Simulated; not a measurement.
Run this with the program, Python API and show what comes out.

The script, `run_energy.py`:
```python
"""Single point of C2H9BSSi in a Gaussian basis."""

from pathlib import Path

import dft as az

GEOMETRY = """
B    -1.79350    0.13680    1.80890
S    -0.02580   -0.08460    2.19700
Si    0.29080   -1.19940    0.38090
C     0.25340   -0.07930   -1.11370
C     1.20040    1.03340   -1.07560
H    -2.17780    1.14270    1.17190
H    -2.61900   -0.60350    2.15970
H     1.71500   -1.75790    0.43070
H    -0.65090   -2.27730    0.33530
H     0.35290   -0.70000   -1.99740
H    -0.85600    0.33390   -1.13220
H     1.12130    1.67560   -1.95220
H     2.18110    0.65690   -1.03340
H     0.99510    1.69330   -0.15090
"""

system = az.Crystal.molecule()
for line in GEOMETRY.strip().splitlines():
    symbol, *xyz = line.split()
    system = system.atom(symbol, [float(v) for v in xyz])

calculation = system.calculation().basis(gaussian="6-31G*").functional("cam_b3lyp").orbitals()
print(calculation.to_yaml())
done = calculation.run(runs_dir="out")
r = done.report

print(f"E = {r['free_energy_ev']:.6f} eV = {r['free_energy_ev'] / 27.211386246:.7f} Ha")
print("converged:", r["converged"], " doubts:", r["published_state_doubts"] or "none")

lines = Path(r["orbitals_path"]).read_text().splitlines()
field_of = lambda key: [line.split("=")[1].strip() for line in lines if line.startswith(key)]
orbitals = [(27.211386 * float(e), s, float(n)) for e, s, n in zip(field_of("Ene="), field_of("Spin="), field_of("Occup="))]
homo = max(e for e, _, n in orbitals if n > 0.5)
lumo = min(e for e, _, n in orbitals if n < 0.5)
for e, spin, n in sorted(orbitals):
    if homo - 15 < e < lumo + 5:
        print(f"{spin:6s} {e:10.3f} eV  occupation {n:.0f}")
```

```console
$ python run_energy.py
crystal:
  periodic: [false, false, false]
  atoms:
    - { symbol: B, position_ang: [-1.7935, 0.1368, 1.8089] }
    - { symbol: S, position_ang: [-0.0258, -0.0846, 2.197] }
    - { symbol: Si, position_ang: [0.2908, -1.1994, 0.3809] }
    - { symbol: C, position_ang: [0.2534, -0.0793, -1.1137] }
    - { symbol: C, position_ang: [1.2004, 1.0334, -1.0756] }
    - { symbol: H, position_ang: [-2.1778, 1.1427, 1.1719] }
    - { symbol: H, position_ang: [-2.619, -0.6035, 2.1597] }
    - { symbol: H, position_ang: [1.715, -1.7579, 0.4307] }
    - { symbol: H, position_ang: [-0.6509, -2.2773, 0.3353] }
    - { symbol: H, position_ang: [0.3529, -0.7, -1.9974] }
    - { symbol: H, position_ang: [-0.856, 0.3339, -1.1322] }
    - { symbol: H, position_ang: [1.1213, 1.6756, -1.9522] }
    - { symbol: H, position_ang: [2.1811, 0.6569, -1.0334] }
    - { symbol: H, position_ang: [0.9951, 1.6933, -0.1509] }
basis:
  gaussian:
    orbitals: "6-31G*"
hamiltonian:
  xc: cam_b3lyp
output:
  orbitals: {}

E = -21607.629353 eV = -794.0657326 Ha
converged: True  doubts: none
Alpha     -22.114 eV  occupation 2
Alpha     -18.992 eV  occupation 2
Alpha     -16.262 eV  occupation 2
Alpha     -15.261 eV  occupation 2
Alpha     -14.332 eV  occupation 2
Alpha     -13.701 eV  occupation 2
Alpha     -12.334 eV  occupation 2
Alpha     -11.898 eV  occupation 2
Alpha     -11.702 eV  occupation 2
Alpha     -11.362 eV  occupation 2
Alpha     -10.708 eV  occupation 2
Alpha     -10.593 eV  occupation 2
Alpha      -9.814 eV  occupation 2
Alpha      -8.074 eV  occupation 2
Alpha      -0.802 eV  occupation 0
Alpha       1.735 eV  occupation 0
Alpha       2.654 eV  occupation 0
Alpha       3.326 eV  occupation 0
Alpha       3.756 eV  occupation 0
```

Caveats:
- Total energies depend on the basis set; only differences at equal settings carry meaning.
- The geometry is a force-field or estimated start, not a minimum of this method, and the basis set is short of its limit.
- Alpha marks a spatial orbital of a restricted run, filled by both spins.
- Levels such as HOMO and LUMO are orbital energies: with these approximate functionals they aren't the ionisation energy and electron affinity, and their gap isn't the fundamental gap.
- It ran for 4.9 s on 1 thread of Arm Neoverse V2, with other jobs on the host, peak memory 0.31 GiB.

(Lines on the test bed's own set-up are left out of the output.)
